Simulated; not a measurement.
# B: candidate structures

Which of 2 starting structures gives the lowest energy for B? Each is relaxed alike.

Method: DFT r2SCAN, scalar-relativistic, plane waves, PAW.

## 1. The structure to begin with

Symmetry: Cmce, No. 64, orthorhombic system. Conventional cell: a = 3.261 Å, b = 5.527 Å, c = 3.265 Å, α = 90.00°, β = 90.00°, γ = 90.00°. B (site symmetry m) has 7 B at 1.76 to 2.02 Å as nearest neighbours.

Structure file:

```xyz
4
Lattice="1.6305 -2.7634 0.0000 1.6305 2.7634 0.0000 0.0000 0.0000 3.2654" Properties=species:S:1:pos:R:3 pbc="T T T"
B     1.6305    1.9206    0.2563
B     1.6305   -0.8428    1.3763
B     1.6305   -1.9206    3.0090
B     1.6305    0.8428    1.8890
```

This is candidate A: alpha-gallium type (Cmce, No. 64).

## 2. A first look at the start (candidate A)

input.yaml reads:

```yaml
crystal:
  lattice:
    - [1.6305061821, -2.7634056047, 0.0]
    - [1.6305061821, 2.7634056047, 0.0]
    - [0.0, 0.0, 3.2653500666]
  atoms:
    - { symbol: B, position: [0.1525, 0.8475, 0.0785] }
    - { symbol: B, position: [0.6525, 0.3475, 0.4215] }
    - { symbol: B, position: [0.8475, 0.1525, 0.9215] }
    - { symbol: B, position: [0.3475, 0.6525, 0.5785] }
basis:
  ecutwfc: 500
kpoints:
  mp_grid: { grid: [6, 6, 6] }
hamiltonian:
  xc: r2scan
scf:
  occupations: { method: gaussian, width: 0.1 }
  lower_state_search: "off"
output:
  forces: true
  stress: true
  eigenvalues: true
```

The program printed, cut to the lines that bear on the results:

```text
Warning: RAYON_NUM_THREADS=1 ignored (pool sized by the plan → 1); use --threads N
[...]
Pseudopotentials: kind: paw
Pseudopotential: B, paw, valence charge 3, recommended cutoff 500 eV (meta_gga), B.paw
Functional definition: r2SCAN
[...]
Crystal: 4 atoms, lattice volume = 29.426 Å³
Basis set: ecut = 500 eV, 757 PW (Γ), exchange–correlation on 96×96×96 points (64 copies of the dense FFT grid, shifted against one another)
Bands: 10, of which v1, the nominal top of the filled ones, is band 6 counted from 1 (5 counted from 0)
Symmetry: 8 space group operations
Space group: Cmce (ITA 64), of the structure as read, at distance tolerance 3.1e-5 Å
k-points: 52 of 216
[...]
SCF converged after 6 iterations
Free energy (F): -624.379851 eV
[...]
E sigma→0 (E₀):  -624.378627 eV
Entropy (-TS):   -0.002448 eV (-0.612 meV/atom)
Fermi energy:    9.961381 eV
[...]
--- Forces (eV/Å), atoms counted from 1 ---
  atom   1  B      0.00000000    -0.64845584     0.46007211
  atom   2  B     -0.00000000    -0.64845584    -0.46007211
  atom   3  B      0.00000000     0.64845584    -0.46007211
  atom   4  B      0.00000000     0.64845584     0.46007211
[...]
--- Stress (GPa, compression-positive) ---
      -38.831751       0.000000       0.000000
        0.000000     -29.710046       0.000000
        0.000000       0.000000     -11.078900
  P = ⅓ Tr σ = -26.5402 GPa (-265.402 kbar)
--- Band table (eV; the first three rows and the last of 52) ---
  k-point 0: bands = ["-6.7678", "3.8475", "5.7315", "5.9532", "7.1076", "10.3861", "10.5318", "10.6798", "13.8087", "17.6100"]
[...]
```

It took 1.5 s on 1 thread of an x86-64 CPU, shared host; peak memory 0.51 GiB.

From the probe: pressure -26.5 GPa, largest force 0.80 eV/Å, gap on this mesh none (metal). Stress or forces are large, so a loose relaxation on a coarse mesh comes first.

## 3. Coarse relaxation (candidate A)

Edit input.yaml of step 2 so:

```diff
@@ -23 +23,6 @@
   eigenvalues: true
+relax:
+  adjacent_minimum: "off"
+  f_tol: 0.04
+  max_steps: 70
+  cell: { stress_tol: 0.4 }
```

The program printed:

```text
Warning: RAYON_NUM_THREADS=1 ignored (pool sized by the plan → 1); use --threads N
Engine: dft, x86_64-unknown-linux-gnu
Pseudopotentials: kind: paw
Pseudopotential: B, paw, valence charge 3, recommended cutoff 500 eV (meta_gga), B.paw
Functional definition: r2SCAN
  parameter k0 = 0.174
  parameter k1 = 0.065
  parameter a1 = 4.9479
  exchange = r2scan_x(k0 = k0, k1 = k1, a1 = a1)
  correlation = r2scan_c
Crystal: 4 atoms, lattice volume = 29.426 Å³
Basis set: ecut = 500 eV, 757 PW (Γ), exchange–correlation on 96×96×96 points (64 copies of the dense FFT grid, shifted against one another)
Bands: 10, of which v1, the nominal top of the filled ones, is band 6 counted from 1 (5 counted from 0)
Symmetry: 8 space group operations
Space group: Cmce (ITA 64), of the structure as read, at distance tolerance 3.1e-5 Å
k-points: 52 of 216
Non-local potential: B, projectors of the file, l = 0: 2, l = 1: 2, l = 2: 1
PAW form: soft (Blöchl's): semilocal exchange-correlation on the pseudo side does not see the compensation charge
PAW frozen core: B, regenerated for the run's functional (the file was generated under x = pbe(κ = 0.804, μ = 0.2195149727645171), c = pbe(β = 0.06672455060314922))
PAW one-centre angular grid: B, 302 points (default); XC on 160 Gauss nodes
Initial density: superposition of atomic densities (neutral atoms: chi_scale 0, normalization atom), corrected by the library's trained network
Initial wavefunctions: pseudopotential atomic-orbital guess
Functional: x = r2scan, c = r2scan; τ floored in thin density (d = 2e-4 eV/Å³)
SCF iter   1: F=-624.373419 eV  HF=-624.269530 eV  |F-HF|=1.04e-1  |Δ(HF+E_count)|=         —  Δρ=5.57e-3  dr2=5.20e-3  dr2_τ=3.29e-1  ethr=1.77e-3  ⟨swp⟩=5.8  Hψ=3286  notcnv=0
preconditioner: auto → none  [insulator: Δε(μ)=0.114 eV  Ē_g=11.915 eV  σ=0.100 eV  W_gap=0.58  n_scr=8 (ndim 8)  ℏωp=23.7 eV  f_vac=0.000  D(μ)=0.46/eV (n_scr^D=0)  ε∞_Penn≈5.0]
SCF iter   2: F=-624.379745 eV  HF=-624.378921 eV  |F-HF|=8.24e-4  |Δ(HF+E_count)|=   1.09e-1  Δρ=3.80e-3  dr2=1.97e-3  dr2_τ=3.17e-5  ethr=4.34e-5  ⟨swp⟩=2.0  Hψ=1455  notcnv=0  defer=1
SCF iter   3: F=-624.379846 eV  HF=-624.379789 eV  |F-HF|=5.69e-5  |Δ(HF+E_count)|=   8.68e-4  Δρ=6.31e-4  dr2=5.76e-5  dr2_τ=6.73e-6  ethr=1.64e-5  ⟨swp⟩=2.4  Hψ=842  notcnv=0  defer=1
SCF iter   4: F=-624.379851 eV  HF=-624.379847 eV  |F-HF|=3.75e-6  |Δ(HF+E_count)|=   5.80e-5  Δρ=1.75e-4  dr2=4.33e-6  dr2_τ=1.35e-7  ethr=4.80e-7  ⟨swp⟩=2.0  Hψ=832  notcnv=0  defer=1
iter 5 did not close the SCF: its close was put off for the readings that it lacked (scf_convergence_deferred on its scf_iter line)
SCF iter   5: F=-624.379851 eV  HF=-624.379851 eV  |F-HF|=7.64e-9  |Δ(HF+E_count)|=   4.07e-6  Δρ=1.23e-5  dr2=2.98e-8  dr2_τ=1.20e-9  ethr=3.61e-8  ⟨swp⟩=2.5  Hψ=844  notcnv=0  defer=1
SCF iter   6: F=-624.379851 eV  HF=-624.379851 eV  |F-HF|=1.35e-9  |Δ(HF+E_count)|=   2.04e-8  Δρ=2.86e-6  dr2=1.21e-9  dr2_τ=3.94e-11  ethr=2.49e-10  ⟨swp⟩=1.9  Hψ=1778  notcnv=0
SCF 1 converged in 6 iterations: F = -624.379851 eV  dr2 = 1.21e-9
relax step   1: F+E_penalty+E_count = -624.37985099 eV  Δ(F+E_penalty+E_count) = +0.000e0 eV  max|allowed force component| = 6.485e-1 eV/Å  Δτ_max = 0.0000 Å  P = -26.540 GPa  Ω = 29.426 Å³  (6 SCF iters, dr2 threshold 1.00e-7 eV, accepted)
Crystal: 4 atoms, lattice volume = 27.410 Å³
Basis set: ecut = 500 eV, 713 PW (Γ), exchange–correlation on 96×96×96 points (64 copies of the dense FFT grid, shifted against one another)
Initial density: handed on by an earlier stage of this run
Initial wavefunctions: those handed on with the density
iter 1 solved again at ethr=1.74e-4 eV; its pass at ethr=3.10e-3 eV (dr2=2.08e-2 eV) is discarded
SCF iter   1: F=-624.760847 eV  HF=-624.737137 eV  |F-HF|=2.37e-2  |Δ(HF+E_count)|=         —  Δρ=1.02e-2  dr2=2.16e-2  dr2_τ=1.92e-2  ethr=1.74e-4  ⟨swp⟩=1.0  Hψ=4591  notcnv=0
preconditioner: auto → none  [metal: Δε(μ)=0.063 eV  Ē_g=12.493 eV  σ=0.100 eV  W_gap=0.34  n_scr=6 (ndim 8)  ℏωp=24.6 eV  f_vac=0.000  D(μ)=0.51/eV (n_scr^D=0)]
SCF iter   2: F=-624.762878 eV  HF=-624.762434 eV  |F-HF|=4.44e-4  |Δ(HF+E_count)|=   2.53e-2  Δρ=5.29e-3  dr2=5.75e-3  dr2_τ=6.79e-5  ethr=1.74e-4  ⟨swp⟩=3.0  Hψ=1012  notcnv=0
SCF iter   3: F=-624.763125 eV  HF=-624.763120 eV  |F-HF|=5.00e-6  |Δ(HF+E_count)|=   6.86e-4  Δρ=4.54e-4  dr2=4.54e-5  dr2_τ=1.16e-6  ethr=4.79e-5  ⟨swp⟩=2.0  Hψ=803  notcnv=0
SCF iter   4: F=-624.763128 eV  HF=-624.763126 eV  |F-HF|=1.43e-6  |Δ(HF+E_count)|=   6.31e-6  Δρ=1.07e-4  dr2=1.49e-6  dr2_τ=4.15e-8  ethr=3.78e-7  ⟨swp⟩=2.0  Hψ=767  notcnv=0
SCF iter   5: F=-624.763128 eV  HF=-624.763128 eV  |F-HF|=8.01e-9  |Δ(HF+E_count)|=   1.64e-6  Δρ=7.66e-6  dr2=9.86e-9  dr2_τ=3.13e-10  ethr=3.33e-9  ⟨swp⟩=6.4  Hψ=2888  notcnv=0
SCF 2 converged in 5 iterations: F = -624.763128 eV  dr2 = 9.86e-9
relax step   2: F+E_penalty+E_count = -624.76312777 eV  Δ(F+E_penalty+E_count) = -3.833e-1 eV  max|allowed force component| = 2.765e-1 eV/Å  Δτ_max = 0.0292 Å  P = -14.299 GPa  Ω = 27.410 Å³  energy of the carried Pulay correction = +3.232e-4 eV  (5 SCF iters, dr2 threshold 4.00e-7 eV, accepted)
Crystal: 4 atoms, lattice volume = 25.448 Å³
Basis set: ecut = 500 eV, 647 PW (Γ), exchange–correlation on 96×96×96 points (64 copies of the dense FFT grid, shifted against one another)
iter 1 solved again at ethr=3.05e-4 eV; its pass at ethr=3.10e-3 eV (dr2=3.66e-2 eV) is discarded
SCF iter   1: F=-624.944517 eV  HF=-624.933247 eV  |F-HF|=1.13e-2  |Δ(HF+E_count)|=         —  Δρ=1.34e-2  dr2=3.76e-2  dr2_τ=2.33e-2  ethr=3.05e-4  ⟨swp⟩=1.0  Hψ=4605  notcnv=0
preconditioner: auto → none  [metal: Δε(μ)=0.091 eV  Ē_g=13.226 eV  σ=0.100 eV  W_gap=0.43  n_scr=4 (ndim 8)  ℏωp=25.5 eV  f_vac=0.000  D(μ)=0.58/eV (n_scr^D=2)]
SCF iter   2: F=-624.949359 eV  HF=-624.949719 eV  |F-HF|=3.60e-4  |Δ(HF+E_count)|=   1.65e-2  Δρ=6.15e-3  dr2=7.08e-3  dr2_τ=7.66e-5  ethr=3.05e-4  ⟨swp⟩=3.0  Hψ=1032  notcnv=0
SCF iter   3: F=-624.949845 eV  HF=-624.949821 eV  |F-HF|=2.39e-5  |Δ(HF+E_count)|=   1.01e-4  Δρ=5.67e-4  dr2=3.41e-5  dr2_τ=3.02e-6  ethr=5.90e-5  ⟨swp⟩=2.0  Hψ=790  notcnv=0
SCF iter   4: F=-624.949850 eV  HF=-624.949848 eV  |F-HF|=1.65e-6  |Δ(HF+E_count)|=   2.77e-5  Δρ=1.26e-4  dr2=1.48e-6  dr2_τ=5.33e-8  ethr=2.84e-7  ⟨swp⟩=2.5  Hψ=832  notcnv=0
SCF iter   5: F=-624.949850 eV  HF=-624.949850 eV  |F-HF|=5.61e-9  |Δ(HF+E_count)|=   1.89e-6  Δρ=7.33e-6  dr2=5.39e-9  dr2_τ=2.04e-10  ethr=3.33e-9  ⟨swp⟩=6.8  Hψ=3022  notcnv=0
SCF 3 converged in 5 iterations: F = -624.949850 eV  dr2 = 5.39e-9
relax step   3: F+E_penalty+E_count = -624.94985022 eV  Δ(F+E_penalty+E_count) = -1.867e-1 eV  max|allowed force component| = 1.156e-1 eV/Å  Δτ_max = 0.0118 Å  P = +1.263 GPa  Ω = 25.448 Å³  energy of the carried Pulay correction = +6.606e-4 eV  (5 SCF iters, dr2 threshold 4.00e-7 eV, accepted)
Crystal: 4 atoms, lattice volume = 25.419 Å³
Basis set: ecut = 500 eV, 643 PW (Γ), exchange–correlation on 96×96×96 points (64 copies of the dense FFT grid, shifted against one another)
iter 1 solved again at ethr=3.05e-5 eV; its pass at ethr=3.10e-3 eV (dr2=3.66e-3 eV) is discarded
SCF iter   1: F=-624.963661 eV  HF=-624.964945 eV  |F-HF|=1.28e-3  |Δ(HF+E_count)|=         —  Δρ=4.51e-3  dr2=3.70e-3  dr2_τ=4.17e-4  ethr=3.05e-5  ⟨swp⟩=1.2  Hψ=4321  notcnv=0
preconditioner: auto → none  [metal: Δε(μ)=0.106 eV  Ē_g=13.253 eV  σ=0.100 eV  W_gap=0.49  n_scr=4 (ndim 8)  ℏωp=25.5 eV  f_vac=0.000  D(μ)=0.40/eV (n_scr^D=0)]
SCF iter   2: F=-624.964003 eV  HF=-624.964132 eV  |F-HF|=1.29e-4  |Δ(HF+E_count)|=   8.13e-4  Δρ=1.89e-3  dr2=5.63e-4  dr2_τ=3.39e-6  ethr=3.05e-5  ⟨swp⟩=1.2  Hψ=568  notcnv=0
SCF iter   3: F=-624.964035 eV  HF=-624.964033 eV  |F-HF|=2.02e-6  |Δ(HF+E_count)|=   9.88e-5  Δρ=1.91e-4  dr2=3.88e-6  dr2_τ=1.85e-7  ethr=4.69e-6  ⟨swp⟩=1.9  Hψ=763  notcnv=0
SCF iter   4: F=-624.964035 eV  HF=-624.964035 eV  |F-HF|=6.95e-8  |Δ(HF+E_count)|=   2.18e-6  Δρ=2.82e-5  dr2=8.80e-8  dr2_τ=1.90e-9  ethr=3.33e-9  ⟨swp⟩=6.6  Hψ=2944  notcnv=0
SCF 4 converged in 4 iterations: F = -624.964035 eV  dr2 = 8.80e-8
relax step   4: F+E_penalty+E_count = -624.96403534 eV  Δ(F+E_penalty+E_count) = -1.419e-2 eV  max|allowed force component| = 9.547e-2 eV/Å  Δτ_max = 0.0043 Å  P = +1.312 GPa  Ω = 25.419 Å³  energy of the carried Pulay correction = +6.659e-4 eV  (4 SCF iters, dr2 threshold 4.00e-7 eV, accepted)
Crystal: 4 atoms, lattice volume = 25.545 Å³
iter 1 solved again at ethr=1.44e-6 eV; its pass at ethr=3.10e-3 eV (dr2=1.72e-4 eV) is discarded
SCF iter   1: F=-624.965291 eV  HF=-624.965214 eV  |F-HF|=7.74e-5  |Δ(HF+E_count)|=         —  Δρ=7.97e-4  dr2=1.69e-4  dr2_τ=1.65e-4  ethr=1.44e-6  ⟨swp⟩=2.4  Hψ=3991  notcnv=0
preconditioner: auto → none  [insulator: Δε(μ)=0.127 eV  Ē_g=13.205 eV  σ=0.100 eV  W_gap=0.55  n_scr=4 (ndim 8)  ℏωp=25.5 eV  f_vac=0.000  D(μ)=0.35/eV (n_scr^D=0)  ε∞_Penn≈4.7]
SCF iter   2: F=-624.965323 eV  HF=-624.965325 eV  |F-HF|=2.27e-6  |Δ(HF+E_count)|=   1.12e-4  Δρ=3.47e-4  dr2=2.53e-5  dr2_τ=3.94e-7  ethr=1.41e-6  ⟨swp⟩=2.4  Hψ=837  notcnv=0
SCF iter   3: F=-624.965326 eV  HF=-624.965325 eV  |F-HF|=1.91e-7  |Δ(HF+E_count)|=   3.75e-8  Δρ=4.43e-5  dr2=2.22e-7  dr2_τ=1.93e-8  ethr=3.33e-9  ⟨swp⟩=4.4  Hψ=3177  notcnv=0
SCF 5 converged in 3 iterations: F = -624.965326 eV  dr2 = 2.22e-7
relax step   5: F+E_penalty+E_count = -624.96532553 eV  Δ(F+E_penalty+E_count) = -1.290e-3 eV  max|allowed force component| = 3.399e-2 eV/Å  Δτ_max = 0.0029 Å  P = +0.067 GPa  Ω = 25.545 Å³  energy of the carried Pulay correction = +6.434e-4 eV  (3 SCF iters, dr2 threshold 4.00e-7 eV, accepted)
Initial wavefunctions: pseudopotential atomic-orbital guess (no wavefunctions were taken with the density)
iter 1 solved again at ethr=2.04e-8 eV; its pass at ethr=3.10e-3 eV (dr2=2.44e-6 eV) is discarded
SCF iter   1: F=-624.964949 eV  HF=-624.964947 eV  |F-HF|=1.84e-6  |Δ(HF+E_count)|=         —  Δρ=8.54e-5  dr2=3.16e-7  dr2_τ=2.20e-7  ethr=2.04e-8  ⟨swp⟩=4.0  Hψ=5195  notcnv=0
SCF iter   2: F=-624.964949 eV  HF=-624.964948 eV  |F-HF|=4.55e-7  |Δ(HF+E_count)|=   1.30e-6  Δρ=4.40e-5  dr2=8.04e-8  dr2_τ=5.82e-8  ethr=2.63e-9  ⟨swp⟩=2.6  Hψ=841  notcnv=0
SCF iter   3: F=-624.964949 eV  HF=-624.964949 eV  |F-HF|=8.53e-10  |Δ(HF+E_count)|=   4.77e-7  Δρ=2.22e-6  dr2=4.94e-10  dr2_τ=2.44e-11  ethr=2.13e-11  ⟨swp⟩=3.7  Hψ=2479  notcnv=0
SCF 6 converged in 3 iterations: F = -624.964949 eV  dr2 = 4.94e-10
relax step   6: F+E_penalty+E_count = -624.96494854 eV  Δ(F+E_penalty+E_count) = +3.770e-4 eV  max|allowed force component| = 3.395e-2 eV/Å  Δτ_max = 0.0000 Å  P = +0.056 GPa  Ω = 25.545 Å³  stress off target by 1.88e-1 GPa  SCF on the basis re-selected at this cell (its energy is not comparable with the rows above)  (3 SCF iters)
basis re-selected at this cell: Δ(F+E_penalty+E_count) = +3.770e-4 eV, ΔP = -0.011 GPa vs the last step (what re-selecting the basis moved, of the pressure what is left beyond the Pulay correction that the steps carried, after the strain that the cell walked since its last selection, with what the two solves' SCF thresholds leave and, on support functions, any second-order correction that the steps lacked; it is no measure of the basis error at this ecutwfc). This SCF's stress stands 1.88e-1 GPa from its target on what of the cell is left free (relax.cell.stress_tol is 4.00e-1 GPa) and its largest allowed force component is 3.40e-2 eV/Å (relax.f_tol is 4.00e-2 eV/Å): within both
SCF converged after 3 iterations
Free energy (F): -624.964949 eV
Harris-Foulkes:  -624.964949 eV  (|F-HF|=8.53e-10)
Internal energy: -624.963185 eV  (E = F + TS)
E sigma→0 (E₀):  -624.964067 eV
Entropy (-TS):   -0.001763 eV (-0.441 meV/atom)
Fermi energy:    12.456420 eV
--- Per-component energies (eV) ---
  E_band       = 49.732915
  E_kinetic    = 198.194214
  E_local      = -41.978018  (includes V_loc(G=0)·N_el)
  E_nonlocal   = 44.183841
  E_hartree    = 9.509312
  E_xc         = -126.607690
  E_vxc        = -166.535627  (∫ρ·V_xc dr)
  E_paw        = -320.009855  (= ΣΔE_a)
  E_vpaw       = -11.019611  (= ΣTr[D̂ρ^β])
  E_aug_tail   = -0.000006  (compensation charges beyond the density's cutoff)
  E_vtau       = 7.869558  (kinetic-family band-sum trace: ∫τ·v_τ [+ j·A + Jᵃ·Aᵃ] dr)
  E_ewald      = -388.181215
  E_core_change = -0.073768  (= ΣΔE_core)
  E_smearing   = -0.001763  (= −TS)
  E_closure    = -0.000000  (closes the sum)
  Σ components = -624.964949   (vs F -624.964949, Δ=0.00e0)
--- Forces (eV/Å), atoms counted from 1 ---
  atom   1  B     -0.00000000     0.01912215     0.03395092
  atom   2  B     -0.00000000     0.01912215    -0.03395092
  atom   3  B     -0.00000000    -0.01912215    -0.03395092
  atom   4  B     -0.00000000    -0.01912215     0.03395092
  max |Σ_I F_I| component: 9.71e-17 eV/Å
--- Stress (GPa, compression-positive) ---
        0.188396       0.000000      -0.000000
        0.000000      -0.177024       0.000000
       -0.000000       0.000000       0.155666
  P = ⅓ Tr σ = 0.0557 GPa (0.557 kbar)
--- Band table (eV; the first three rows and the last of 52) ---
  k-point 0: bands = ["-6.3626", "4.1690", "6.1665", "7.6840", "8.8311", "13.1068", "13.4448", "15.1102", "15.2594", "19.9037"]
  k-point 1: bands = ["-6.0357", "1.6439", "8.0244", "8.8648", "9.0943", "12.9756", "13.0909", "14.9309", "15.9040", "18.9070"]
  k-point 2: bands = ["-5.0559", "-1.1728", "9.0146", "9.8375", "11.4471", "12.1213", "12.4853", "14.4074", "17.9651", "18.2449"]
  k-point 51: bands = ["-0.3419", "-0.3419", "2.7155", "2.7155", "8.4406", "8.4406", "13.3244", "13.3244", "22.3789", "22.3789"]
--- Relaxed structure (5 steps of the walk, 5 accepted, 1 SCFs on fresh bases) ---
  F+E_penalty+E_count = -624.96494854 eV   max|allowed force component| = 3.395e-2 eV/Å   (the final SCF, on the basis selected at the relaxed cell)
  cell:  # Å, volume = 25.5452 Å³
    - [1.470832211200366, -2.6603317564108533, 1.71232459572044e-33]
    - [1.470832211200366, 2.6603317564108533, 6.779906900730728e-34]
    - [2.3934948126379277e-33, -6.111050585458539e-34, 3.2642214658490274]
  atoms:
    - { symbol: B, position: [0.1562120416946141, 0.8437879583053861, 0.08990252251688159] }
    - { symbol: B, position: [0.656212041694614, 0.34378795830538594, 0.4100974774831185] }
    - { symbol: B, position: [0.8437879583053861, 0.1562120416946141, 0.9100974774831184] }
    - { symbol: B, position: [0.343787958305386, 0.6562120416946139, 0.5899025225168816] }
```

It took 8.7 s on 1 thread of an x86-64 CPU, shared host; peak memory 0.52 GiB.

The steps of the relaxation:

```csv
step,energy from step 1 (eV/cell),largest force component (eV/Å),pressure (GPa),volume (Å³)
1,0.0000,0.6485,-26.54,29.43
2,-0.3833,0.2765,-14.30,27.41
3,-0.5700,0.1156,1.26,25.45
4,-0.5842,0.0955,1.31,25.42
5,-0.5855,0.0340,0.07,25.55
6,-0.5851,0.0340,0.06,25.55
```

Step 1 is the start. Step 6 repeats the geometry before it on a plane-wave basis chosen anew for that cell, so its energy need not be comparable with the rows above.

Lengths and angles in the start's conventional setting:

|  | before | after | change |
| --- | --- | --- | --- |
| a (Å) | 3.261 | 2.942 | -9.8 % |
| b (Å) | 5.527 | 5.321 | -3.7 % |
| c (Å) | 3.265 | 3.264 | 0.0 % |
| volume (Å³/atom) | 7.36 | 6.39 | -13.2 % |
| shortest distance (Å) | 1.762 | 1.763 | +0.1 % |
| space group (0.01 Å) | Cmce | Cmce | same |

Forces and stress were held to the start's 8 operations: a distortion of lower symmetry was not tested.

## 4. Full relaxation (candidate A)

input.yaml reads:

```yaml
crystal:
  lattice:
    - [1.4708322112, -2.6603317564, 0.0]
    - [1.4708322112, 2.6603317564, 0.0]
    - [0.0, 0.0, 3.2642214658]
  atoms:
    - { symbol: B, position: [0.6562120417, 0.3437879583, 0.5899025225] }
    - { symbol: B, position: [0.1562120417, 0.8437879583, 0.9100974775] }
    - { symbol: B, position: [0.3437879583, 0.6562120417, 0.4100974775] }
    - { symbol: B, position: [0.8437879583, 0.1562120417, 0.0899025225] }
basis:
  ecutwfc: 500
kpoints:
  mp_grid: { grid: [18, 18, 14] }
hamiltonian:
  xc: r2scan
scf:
  occupations: { method: gaussian, width: 0.1 }
output:
  forces: true
  stress: true
  eigenvalues: true
relax:
  adjacent_minimum: "off"
  f_tol: 0.01
  max_steps: 80
  cell: { stress_tol: 0.05 }
```

The program printed, cut to the lines that bear on the results:

```text
Warning: RAYON_NUM_THREADS=1 ignored (pool sized by the plan → 1); use --threads N
[...]
Pseudopotentials: kind: paw
Pseudopotential: B, paw, valence charge 3, recommended cutoff 500 eV (meta_gga), B.paw
Functional definition: r2SCAN
[...]
Crystal: 4 atoms, lattice volume = 25.545 Å³
Basis set: ecut = 500 eV, 643 PW (Γ), exchange–correlation on 96×96×96 points (64 copies of the dense FFT grid, shifted against one another)
[...]
  cell:  # Å, volume = 25.5283 Å³
    - [1.4688685346746426, -2.661123676148831, 0.0]
    - [1.4688685346746426, 2.661123676148831, 0.0]
    - [0.0, 0.0, 3.2654543346892675]
  atoms:
    - { symbol: B, position: [0.6557769933328683, 0.34422300666713174, 0.590091863008256] }
    - { symbol: B, position: [0.15577699333286837, 0.8442230066671317, 0.9099081369917439] }
    - { symbol: B, position: [0.34422300666713174, 0.6557769933328683, 0.40990813699174383] }
    - { symbol: B, position: [0.8442230066671317, 0.15577699333286837, 0.090091863008256] }
```

Run time: 57 s. Hardware: 1 thread of an x86-64 CPU, shared host; peak memory 0.77 GiB.

The steps of the relaxation:

| step | energy from step 1 (eV/cell) | largest force component (eV/Å) | pressure (GPa) | volume (Å³) |
| --- | --- | --- | --- | --- |
| 1 | 0.0000 | 0.0741 | -0.26 | 25.55 |
| 2 | -0.0003 | 0.0331 | -0.05 | 25.53 |
| 3 | -0.0004 | 0.0040 | 0.06 | 25.52 |
| 4 | -0.0004 | 0.0038 | 0.00 | 25.53 |
| 5 | -0.0004 | 0.0038 | 0.00 | 25.53 |

Step 1 is the start. Step 5 repeats the geometry before it on a plane-wave basis chosen anew for that cell, so its energy need not be comparable with the rows above.

Lengths and angles in the start's conventional setting:

|  | before | after | change |
| --- | --- | --- | --- |
| a (Å) | 2.942 | 2.938 | -0.1 % |
| b (Å) | 5.321 | 5.322 | 0.0 % |
| c (Å) | 3.264 | 3.265 | 0.0 % |
| volume (Å³/atom) | 6.39 | 6.38 | -0.1 % |
| shortest distance (Å) | 1.763 | 1.759 | -0.2 % |
| space group (0.01 Å) | Cmce | Cmce | same |

Forces and stress were held to the start's 8 operations: a distortion of lower symmetry was not tested.

## 5. Candidate B: lonsdaleite type (P6_3/mmc, No. 194)

The structure is hexagonal, space group P6_3/mmc (No. 194). Conventional cell: a = 2.709 Å, b = 2.709 Å, c = 4.470 Å, α = 90.00°, β = 90.00°, γ = 120.00°. Around B (site symmetry 3m) lie 4 B at 1.66 to 1.68 Å.

```
CELL_PARAMETERS angstrom
2.70917 0.00000 0.00000
-1.35459 2.34621 0.00000
0.00000 0.00000 4.47013
ATOMIC_POSITIONS crystal
B 0.33333 0.66667 0.43750
B 0.66667 0.33333 0.93750
B 0.66667 0.33333 0.56250
B 0.33333 0.66667 0.06250
```

(Part 1 of 4 ends here.)
